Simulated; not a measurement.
Write the native input for the program that does the following.

- Task: single point
- Functional: LDA
- Potentials or basis: built-in PAW
- Cutoff: 420 eV (not typed: the program's choice for these potentials)
- k mesh: 7 × 7 × 7
- Occupations: gaussian, width 0.05 eV
- Spin: collinear spin, ferromagnetic start
- Starting moments: [2.0, 0.0, 0.0] μB
- Fixed moment: 2 μB
- Hubbard terms: Ta d U = 8 eV
- Hubbard projectors: ortho-atomic (the default)
- Double counting: fll (the default)

The system is TaO2.

```
CELL_PARAMETERS angstrom
1.52804 0.88222 4.61985
-1.52804 0.88222 4.61985
0.00000 -1.76443 4.61985
ATOMIC_POSITIONS crystal
Ta 0.00000 0.00000 0.00000
O 0.25200 0.25200 0.25200
O 0.74800 0.74800 0.74800
```

The cell was built by a generator and needn't be a form met in nature.

These files were run (other wordings do the same):

input.yaml

```yaml
crystal:
  lattice:
    - [1.52804244, 0.88221571, 4.6198478]
    - [-1.52804244, 0.88221571, 4.6198478]
    - [0.0, -1.76443143, 4.6198478]
  atoms:
    - { symbol: Ta, position: [0.0, 0.0, 0.0], spin: 2.0 }
    - { symbol: O, position: [0.252, 0.252, 0.252] }
    - { symbol: O, position: [0.748, 0.748, 0.748] }
hamiltonian:
  xc: lda
  pseudopotentials: { kind: paw }
  hubbard: { sites: [{ species: Ta, l: d, u_eff: 8.0 }] }
magnetization:
  spin_polarized: true
  initial_magnetization: 2.0
  spin_locking: { lock_magnetization: hard }
kpoints:
  mp_grid: { grid: [7, 7, 7] }
scf:
  occupations: { method: gaussian, width: 0.05 }
output:
  forces: true
  stress: true
  eigenvalues: true
  write_density: true
  write_potential: true
  elf: true
  volumetric_format: npy
```

Potentials or basis: built-in PAW.

Command:

```console
$ dft run input.yaml --threads 2 --pin off --max-ram 5632MiB --backend cpu --events-out ev --progress --plain --runs-dir out
```

Results of the run:

```
Pressure        : 11.4 GPa
Largest force   : 0.345 eV/Å
Net moment      : 2.00 μB per cell
Absolute moment : 2.00 μB per cell
Site moments    : Ta +0.66; O +0.27 μB
```

Caveat: the magnetic or orbital state may not be the lowest; the pressure holds a Pulay correction of +0.9 GPa for the finite cutoff; the total moment is fixed, so each spin has its own Fermi level; the PAW data sets come from PBE, with cores solved anew for the run's functional, which leaves a small shift of forces and pressure; the thresholds are loose for stress.

It took 48 s on 2 threads of Arm Neoverse V1 (shared host), peak memory 0.81 GiB.
